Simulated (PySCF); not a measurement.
# CH2ClLiS: the cost of one run

Programs: PySCF 2.14.0. All values are calculated, for the isolated system unless a continuum is named. Atoms count from 0, parts from 1.

## (1) Starting point

6 atoms, charge 0, multiplicity 1; geometry: GFN2-xTB. Parts: 1 = atoms 0–1, `[Li][Cl]`, charge 0; 2 = atoms 2–5, `C=S`, charge 0.

## (2) Geometry optimisation at PBE0-D3(BJ)/def2-SVPD

The job: settings as JSON, then the geometry in Å.

```
{"job": {"xc": "PBE0", "basis": "def2-SVPD", "d3": "d3bj", "grid": 2, "kind": "geom", "shake": 0.01}, "charge": 0, "multiplicity": 1, "parts": [{"atoms": "0-1", "charge": 0, "multiplicity": 1}, {"atoms": "2-5", "charge": 0, "multiplicity": 1}]}
Li     0.798347    -0.738378    -0.002812
Cl    -0.653134     0.649228    -0.223790
C     -0.938371    -3.055622    -0.752530
S      0.669328    -3.177126    -0.355169
H     -1.486069    -3.945852    -1.019615
H     -1.434180    -2.092822    -0.759451
```

Started as:

```sh
OMP_NUM_THREADS=1 python cluster_run.py task.json out
```

The driver reads the jobs from task.json and runs them one after another.

Q: Estimate the wall time and peak memory of this first job on 1 thread of Arm Neoverse N1, shared host.

About 40 s, with a peak of 0.46 GiB.
